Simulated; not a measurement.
# Si (Imma silicon): the structure under pressure, part 2 of 3

Aim: for Si (Imma silicon), follow the structure under pressure.

DFT PBEsol, scalar-relativistic, plane waves, PAW. Earlier steps stand in the parts before.

## (3) Cell and atoms relaxed at 8 GPa

It takes the final geometry of step 2.

Input file input.yaml:

```yaml
crystal:
  lattice:
    - [-2.414051787, 2.2250390229, 1.2767672002]
    - [2.414051787, -2.2250390229, 1.2767672002]
    - [2.414051787, 2.2250390229, -1.2767672002]
  atoms:
    - { symbol: Si, position: [-0.0750491973, -0.0750491973, 0.0] }
    - { symbol: Si, position: [0.9250491973, 0.4250491973, 0.5] }
scf:
  occupations: { method: gaussian, width: 0.03 }
output:
  forces: true
  stress: true
  eigenvalues: true
hamiltonian:
  xc: pbesol
basis:
  ecutwfc: 450
kpoints:
  mp_grid: { grid: [24, 24, 24] }
relax:
  f_tol: 0.001
  max_steps: 60
  cell: { stress_tol: 0.01, p_target: 8 }
```

Run with:

```sh
$ dft run input.yaml --threads 1 --pin off --max-ram 2867MiB --backend cpu --events-out ev --progress --plain --runs-dir out
```

The log of the run:

```text
Engine: dft, x86_64-unknown-linux-gnu
Pseudopotentials: kind: paw
Pseudopotential: Si, paw, valence charge 4, recommended cutoff 420 eV (normal), Si.paw
Functional definition: PBEsol
  exchange = pbesol_x
  correlation = pbesol_c
Crystal: 2 atoms, lattice volume = 27.432 Å³
Basis set: ecut = 450 eV, 611 PW (Γ), exchange–correlation on 50×50×50 points (8 copies of the dense FFT grid, shifted against one another)
Bands: 8, of which v1, the nominal top of the filled ones, is band 4 counted from 1 (3 counted from 0)
Symmetry: 8 space group operations
Space group: Imma (ITA 74), of the structure as read, at distance tolerance 3.0e-5 Å
k-points: 1963 of 13824
Non-local potential: Si, projectors of the file, l = 0: 2, l = 1: 2, l = 2: 2
PAW form: soft (Blöchl's): semilocal exchange-correlation on the pseudo side does not see the compensation charge
PAW frozen core: Si, regenerated for the run's functional, and the local potential with it (the file was generated under x = pbe(κ = 0.804, μ = 0.2195149727645171), c = pbe(β = 0.06672455060314922))
PAW one-centre angular grid: Si, 110 points (default); XC on 64 Gauss nodes
Initial density: superposition of atomic densities (neutral atoms: chi_scale 0, normalization atom), corrected by the library's trained network
Initial wavefunctions: pseudopotential atomic-orbital guess
Functional: x = pbesol(κ = 0.804, μ = 0.12345679012345678), c = pbesol(β = 0.046)
SCF iter   1: F=—  HF=-1242.531018 eV  |F-HF|=—  |Δ(HF+E_count)|=         —  Δρ=1.76e-3  dr2=5.28e-4  ethr=1.77e-3  ⟨swp⟩=5.3  Hψ=126983  notcnv=0
preconditioner: auto → none  [metal: Δε(μ)=0.000 eV  Ē_g=10.817 eV  σ=0.030 eV  W_gap=0.01  n_scr=4 (ndim 8)  ℏωp=20.1 eV  f_vac=0.000  D(μ)=0.85/eV (n_scr^D=4)  sad-step TF]
SCF iter   2: F=—  HF=-1242.530964 eV  |F-HF|=—  |Δ(HF+E_count)|=   5.37e-5  Δρ=9.91e-4  dr2=1.76e-4  ethr=6.60e-6  ⟨swp⟩=1.8  Hψ=33689  notcnv=0  defer=1
SCF iter   3: F=—  HF=-1242.530930 eV  |F-HF|=—  |Δ(HF+E_count)|=   3.39e-5  Δρ=4.59e-5  dr2=4.61e-7  ethr=2.20e-6  ⟨swp⟩=2.0  Hψ=22952  notcnv=0  defer=1
SCF iter   4: F=—  HF=-1242.530931 eV  |F-HF|=—  |Δ(HF+E_count)|=   7.48e-7  Δρ=6.82e-6  dr2=4.57e-9  ethr=5.76e-9  ⟨swp⟩=2.4  Hψ=22944  notcnv=0  defer=1
iter 5 did not close the SCF: its close was put off for the readings that it lacked (scf_convergence_deferred on its scf_iter line)
SCF iter   5: F=-1242.530931 eV  HF=-1242.530931 eV  |F-HF|=3.80e-11  |Δ(HF+E_count)|=   7.20e-9  Δρ=8.17e-7  dr2=1.10e-10  ethr=5.71e-11  ⟨swp⟩=2.5  Hψ=22467  notcnv=0  defer=1
SCF iter   6: F=-1242.530931 eV  HF=-1242.530931 eV  |F-HF|=4.55e-13  |Δ(HF+E_count)|=  5.23e-11  Δρ=7.20e-8  dr2=6.57e-13  ethr=1.38e-12  ⟨swp⟩=1.5  Hψ=52059  notcnv=0
SCF 1 converged in 6 iterations: F = -1242.530931 eV  dr2 = 6.57e-13
relax step   1: F+E_penalty+E_count = -1242.53093080 eV  Δ(F+E_penalty+E_count) = +0.000e0 eV  max|allowed force component| = 3.206e-5 eV/Å  Δτ_max = 0.0000 Å  P = +9.994 GPa  Ω = 27.432 Å³  (6 SCF iters, dr2 threshold 1.00e-7 eV, accepted)
Crystal: 2 atoms, lattice volume = 27.714 Å³
Initial density: handed on by an earlier stage of this run
Initial wavefunctions: those handed on with the density
iter 1 solved again at ethr=2.92e-7 eV; its pass at ethr=3.10e-3 eV (dr2=2.34e-5 eV) is discarded
SCF iter   1: F=—  HF=-1242.547103 eV  |F-HF|=—  |Δ(HF+E_count)|=         —  Δρ=3.60e-4  dr2=2.32e-5  ethr=2.92e-7  ⟨swp⟩=2.4  Hψ=133388  notcnv=0
preconditioner: auto → none  [metal: Δε(μ)=0.002 eV  Ē_g=10.744 eV  σ=0.030 eV  W_gap=0.04  n_scr=4 (ndim 8)  ℏωp=20.0 eV  f_vac=0.000  D(μ)=0.82/eV (n_scr^D=4)]
SCF iter   2: F=—  HF=-1242.547091 eV  |F-HF|=—  |Δ(HF+E_count)|=   1.22e-5  Δρ=1.73e-4  dr2=5.24e-6  ethr=2.89e-7  ⟨swp⟩=1.0  Hψ=15704  notcnv=0
SCF iter   3: F=-1242.547087 eV  HF=-1242.547087 eV  |F-HF|=2.07e-9  |Δ(HF+E_count)|=   3.33e-6  Δρ=4.72e-6  dr2=2.18e-9  ethr=2.50e-9  ⟨swp⟩=3.3  Hψ=62783  notcnv=0
SCF 2 converged in 3 iterations: F = -1242.547087 eV  dr2 = 2.18e-9
relax step   2: F+E_penalty+E_count = -1242.54708718 eV  Δ(F+E_penalty+E_count) = -1.616e-2 eV  max|allowed force component| = 1.600e-5 eV/Å  Δτ_max = 0.0000 Å  P = +8.410 GPa  Ω = 27.714 Å³  energy of the carried Pulay correction = -1.049e-5 eV  (3 SCF iters, dr2 threshold 2.00e-7 eV, accepted)
Crystal: 2 atoms, lattice volume = 27.789 Å³
iter 1 solved again at ethr=3.18e-8 eV; its pass at ethr=3.10e-3 eV (dr2=2.55e-6 eV) is discarded
SCF iter   1: F=—  HF=-1242.550966 eV  |F-HF|=—  |Δ(HF+E_count)|=         —  Δρ=1.09e-4  dr2=2.63e-6  ethr=3.18e-8  ⟨swp⟩=2.4  Hψ=132915  notcnv=0
preconditioner: auto → none  [metal: Δε(μ)=0.003 eV  Ē_g=10.725 eV  σ=0.030 eV  W_gap=0.06  n_scr=4 (ndim 8)  ℏωp=19.9 eV  f_vac=0.000  D(μ)=0.80/eV (n_scr^D=4)]
SCF iter   2: F=—  HF=-1242.550964 eV  |F-HF|=—  |Δ(HF+E_count)|=   1.55e-6  Δρ=4.92e-5  dr2=4.81e-7  ethr=3.18e-8  ⟨swp⟩=1.0  Hψ=15704  notcnv=0
SCF iter   3: F=-1242.550964 eV  HF=-1242.550964 eV  |F-HF|=1.00e-10  |Δ(HF+E_count)|=   2.65e-7  Δρ=3.39e-6  dr2=1.69e-9  ethr=2.50e-9  ⟨swp⟩=4.8  Hψ=69005  notcnv=0
SCF 3 converged in 3 iterations: F = -1242.550964 eV  dr2 = 1.69e-9
relax step   3: F+E_penalty+E_count = -1242.55096402 eV  Δ(F+E_penalty+E_count) = -3.877e-3 eV  max|allowed force component| = 1.306e-5 eV/Å  Δτ_max = 0.0000 Å  P = +8.007 GPa  Ω = 27.789 Å³  energy of the carried Pulay correction = -1.332e-5 eV  (3 SCF iters, dr2 threshold 2.00e-7 eV, accepted)
Crystal: 2 atoms, lattice volume = 27.791 Å³
iter 1 solved again at ethr=7.77e-10 eV; its pass at ethr=3.10e-3 eV (dr2=6.22e-8 eV) is discarded
SCF iter   1: F=—  HF=-1242.551060 eV  |F-HF|=—  |Δ(HF+E_count)|=         —  Δρ=1.60e-5  dr2=6.90e-8  ethr=7.77e-10  ⟨swp⟩=2.5  Hψ=132087  notcnv=0
preconditioner: auto → none  [metal: Δε(μ)=0.001 eV  Ē_g=10.724 eV  σ=0.030 eV  W_gap=0.01  n_scr=4 (ndim 8)  ℏωp=19.9 eV  f_vac=0.000  D(μ)=0.80/eV (n_scr^D=4)]
SCF iter   2: F=—  HF=-1242.551059 eV  |F-HF|=—  |Δ(HF+E_count)|=   4.13e-7  Δρ=6.12e-6  dr2=9.44e-9  ethr=7.77e-10  ⟨swp⟩=1.0  Hψ=15713  notcnv=0
SCF iter   3: F=-1242.551059 eV  HF=-1242.551059 eV  |F-HF|=5.23e-12  |Δ(HF+E_count)|=   3.42e-9  Δρ=5.13e-7  dr2=3.14e-11  ethr=4.49e-11  ⟨swp⟩=4.0  Hψ=47269  notcnv=0
SCF 4 converged in 3 iterations: F = -1242.551059 eV  dr2 = 3.14e-11
relax step   4: F+E_penalty+E_count = -1242.55105945 eV  Δ(F+E_penalty+E_count) = -9.543e-5 eV  max|allowed force component| = 1.341e-5 eV/Å  Δτ_max = 0.0000 Å  P = +7.998 GPa  Ω = 27.791 Å³  energy of the carried Pulay correction = -1.339e-5 eV  (3 SCF iters, dr2 threshold 3.59e-9 eV, accepted)
iter 1 solved again at ethr=3.20e-10 eV; its pass at ethr=3.10e-3 eV (dr2=2.56e-8 eV) is discarded
SCF iter   1: F=—  HF=-1242.551038 eV  |F-HF|=—  |Δ(HF+E_count)|=         —  Δρ=9.97e-6  dr2=2.86e-8  ethr=3.20e-10  ⟨swp⟩=2.5  Hψ=131874  notcnv=0
preconditioner: auto → none  [metal: Δε(μ)=0.002 eV  Ē_g=10.725 eV  σ=0.030 eV  W_gap=0.03  n_scr=4 (ndim 8)  ℏωp=19.9 eV  f_vac=0.000  D(μ)=0.80/eV (n_scr^D=4)]
SCF iter   2: F=—  HF=-1242.551038 eV  |F-HF|=—  |Δ(HF+E_count)|=   4.00e-7  Δρ=3.60e-6  dr2=3.59e-9  ethr=3.20e-10  ⟨swp⟩=1.0  Hψ=15754  notcnv=0
SCF iter   3: F=-1242.551038 eV  HF=-1242.551038 eV  |F-HF|=1.36e-12  |Δ(HF+E_count)|=   1.36e-9  Δρ=2.31e-7  dr2=5.67e-12  ethr=9.35e-12  ⟨swp⟩=4.1  Hψ=47331  notcnv=0
SCF 5 converged in 3 iterations: F = -1242.551038 eV  dr2 = 5.67e-12
relax step   5: F+E_penalty+E_count = -1242.55103763 eV  Δ(F+E_penalty+E_count) = +2.182e-5 eV  max|allowed force component| = 1.335e-5 eV/Å  Δτ_max = 0.0000 Å  P = +8.001 GPa  Ω = 27.791 Å³  energy of the carried Pulay correction = -1.337e-5 eV  (3 SCF iters, dr2 threshold 7.48e-10 eV, accepted)
iter 1 solved again at ethr=4.49e-10 eV; its pass at ethr=3.10e-3 eV (dr2=3.60e-8 eV) is discarded
SCF iter   1: F=—  HF=-1242.551046 eV  |F-HF|=—  |Δ(HF+E_count)|=         —  Δρ=1.22e-5  dr2=4.12e-8  ethr=4.49e-10  ⟨swp⟩=2.4  Hψ=131954  notcnv=0
preconditioner: auto → none  [metal: Δε(μ)=0.003 eV  Ē_g=10.725 eV  σ=0.030 eV  W_gap=0.05  n_scr=4 (ndim 8)  ℏωp=19.9 eV  f_vac=0.000  D(μ)=0.80/eV (n_scr^D=4)]
SCF iter   2: F=—  HF=-1242.551046 eV  |F-HF|=—  |Δ(HF+E_count)|=   4.05e-7  Δρ=4.42e-6  dr2=4.61e-9  ethr=4.49e-10  ⟨swp⟩=1.6  Hψ=19624  notcnv=0
SCF iter   3: F=-1242.551046 eV  HF=-1242.551046 eV  |F-HF|=1.59e-12  |Δ(HF+E_count)|=   1.51e-9  Δρ=5.26e-7  dr2=3.90e-11  ethr=3.91e-12  ⟨swp⟩=2.9  Hψ=57469  notcnv=0
SCF 6 converged in 3 iterations: F = -1242.551046 eV  dr2 = 3.90e-11
relax step   6: F+E_penalty+E_count = -1242.55104557 eV  Δ(F+E_penalty+E_count) = -7.939e-6 eV  max|allowed force component| = 5.878e-6 eV/Å  Δτ_max = 0.0001 Å  P = +8.000 GPa  Ω = 27.791 Å³  energy of the carried Pulay correction = -1.336e-5 eV  (3 SCF iters, dr2 threshold 3.12e-10 eV, accepted)
Initial wavefunctions: pseudopotential atomic-orbital guess (no wavefunctions were taken with the density)
iter 1 solved again at ethr=3.49e-9 eV; its pass at ethr=3.10e-3 eV (dr2=2.79e-7 eV) is discarded
SCF iter   1: F=—  HF=-1242.551062 eV  |F-HF|=—  |Δ(HF+E_count)|=         —  Δρ=3.89e-6  dr2=3.18e-10  ethr=3.49e-9  ⟨swp⟩=3.2  Hψ=177049  notcnv=0
SCF iter   2: F=—  HF=-1242.551062 eV  |F-HF|=—  |Δ(HF+E_count)|=   3.89e-7  Δρ=1.95e-6  dr2=8.01e-11  ethr=3.97e-12  ⟨swp⟩=2.3  Hψ=22681  notcnv=0
SCF iter   3: F=-1242.551062 eV  HF=-1242.551062 eV  |F-HF|=6.82e-13  |Δ(HF+E_count)|=  3.70e-10  Δρ=2.73e-8  dr2=1.26e-13  ethr=1.00e-12  ⟨swp⟩=3.2  Hψ=63316  notcnv=0
SCF 7 converged in 3 iterations: F = -1242.551062 eV  dr2 = 1.26e-13
relax step   7: F+E_penalty+E_count = -1242.55106161 eV  Δ(F+E_penalty+E_count) = -1.604e-5 eV  max|allowed force component| = 5.479e-6 eV/Å  Δτ_max = 0.0000 Å  P = +8.002 GPa  Ω = 27.791 Å³  stress off target by 5.27e-3 GPa  SCF on the basis re-selected at this cell (its energy is not comparable with the rows above)  (3 SCF iters)
basis re-selected at this cell: Δ(F+E_penalty+E_count) = -1.604e-5 eV, ΔP = +0.002 GPa vs the last step (what re-selecting the basis moved, of the pressure what is left beyond the Pulay correction that the steps carried, after the strain that the cell walked since its last selection, with what the two solves' SCF thresholds leave and, on support functions, any second-order correction that the steps lacked; it is no measure of the basis error at this ecutwfc). This SCF's stress stands 5.27e-3 GPa from its target on what of the cell is left free (relax.cell.stress_tol is 1.00e-2 GPa) and its largest allowed force component is 5.48e-6 eV/Å (relax.f_tol is 1.00e-3 eV/Å): within both
SCF converged after 3 iterations
Free energy (F): -1242.551062 eV
Harris-Foulkes:  -1242.551062 eV  (|F-HF|=6.82e-13)
Internal energy: -1242.550703 eV  (E = F + TS)
E sigma→0 (E₀):  -1242.550882 eV
Entropy (-TS):   -0.000359 eV (-0.179 meV/atom)
Fermi energy:    10.947766 eV
--- Per-component energies (eV) ---
  E_band       = 41.077509
  E_kinetic    = 85.522635
  E_local      = 2.284619  (includes V_loc(G=0)·N_el)
  E_nonlocal   = 51.648816
  E_hartree    = 1.821207
  E_xc         = -112.363974
  E_vxc        = -97.542068  (∫ρ·V_xc dr)
  E_paw        = -997.396162  (= ΣΔE_a)
  E_vpaw       = -4.478919  (= ΣTr[D̂ρ^β])
  E_aug_tail   = 0.000010  (compensation charges beyond the density's cutoff)
  E_ewald      = -274.130977
  E_core_change = 0.063121  (= ΣΔE_core)
  E_smearing   = -0.000359  (= −TS)
  E_closure    = 0.000000  (closes the sum)
  Σ components = -1242.551062   (vs F -1242.551062, Δ=0.00e0)
--- Forces (eV/Å), atoms counted from 1 ---
  atom   1  Si     0.00000000     0.00000000     0.00000548
  atom   2  Si     0.00000000     0.00000000    -0.00000548
  max |Σ_I F_I| component: 0.00e0 eV/Å
--- Stress (GPa, compression-positive) ---
        7.997326       0.000000       0.000000
        0.000000       8.002955       0.000000
        0.000000       0.000000       8.005267
  P = ⅓ Tr σ = 8.0018 GPa (80.018 kbar)
--- Band table (eV; the first three rows and the last of 1963) ---
  k-point 0: bands = ["-3.7020", "7.8419", "8.6869", "9.1714", "12.0879", "18.4823", "19.2751", "20.3791"]
  k-point 1: bands = ["-3.6789", "7.5577", "8.4883", "9.5571", "12.2644", "17.9710", "19.7486", "20.3376"]
  k-point 2: bands = ["-3.6094", "6.8609", "8.4411", "10.0225", "12.7809", "17.2055", "20.2252", "20.2496"]
  k-point 1962: bands = ["1.4802", "3.1140", "3.3122", "3.7354", "16.4540", "17.5661", "24.4779", "25.7394"]
--- Relaxed structure (6 steps of the walk, 6 accepted, 1 SCFs on fresh bases) ---
  F+E_penalty+E_count = -1242.55106161 eV   max|allowed force component| = 5.479e-6 eV/Å   (the final SCF, on the basis selected at the relaxed cell)
  cell:  # Å, volume = 27.7907 Å³
    - [-2.4233897886777167, 2.234158167316387, 1.2832249590097409]
    - [2.4233897886777167, -2.234158167316387, 1.2832249590097409]
    - [2.4233897886777167, 2.234158167316387, -1.2832249590097409]
  atoms:
    - { symbol: Si, position: [-0.0750185430381302, -0.0750185430381302, 0.0] }
    - { symbol: Si, position: [0.9250185430381302, 0.42501854303813025, 0.5] }
```

It took 4.1 min on 1 thread of Intel Xeon at 2.30GHz, shared host; peak memory 0.95 GiB.

Step by step:

| step | E - E(step 1) (eV/cell) | largest force component (eV/Å) | pressure (GPa) | volume (Å³) |
| --- | --- | --- | --- | --- |
| 1 | 0.0000 | 0.0000 | 9.99 | 27.43 |
| 2 | -0.0162 | 0.0000 | 8.41 | 27.71 |
| 3 | -0.0200 | 0.0000 | 8.01 | 27.79 |
| 4 | -0.0201 | 0.0000 | 8.00 | 27.79 |
| 5 | -0.0201 | 0.0000 | 8.00 | 27.79 |
| 6 | -0.0201 | 0.0000 | 8.00 | 27.79 |
| 7 | -0.0201 | 0.0000 | 8.00 | 27.79 |

Step 1 is the start. Step 7 repeats the geometry before it on a plane-wave basis chosen anew for that cell, so its energy need not be comparable with the rows above.

«Before» is this run's own start.

|  | before | after | change |
| --- | --- | --- | --- |
| a (Å) | 3.523 | 3.537 | +0.4 % |
| b (Å) | 3.523 | 3.537 | +0.4 % |
| c (Å) | 3.523 | 3.537 | +0.4 % |
| α (°) | 93.48 | 93.51 | 0.0 % |
| γ (°) | 137.50 | 137.46 | 0.0 % |
| volume (Å³/atom) | 13.72 | 13.90 | +1.3 % |
| shortest distance (Å) | 2.414 | 2.423 | +0.4 % |
| space group (0.01 Å) | Cmmm | Cmmm | same |

Forces and stress were held to the start's 8 operations: a distortion of lower symmetry was not tested.

(Continued in part 3 of 3.)
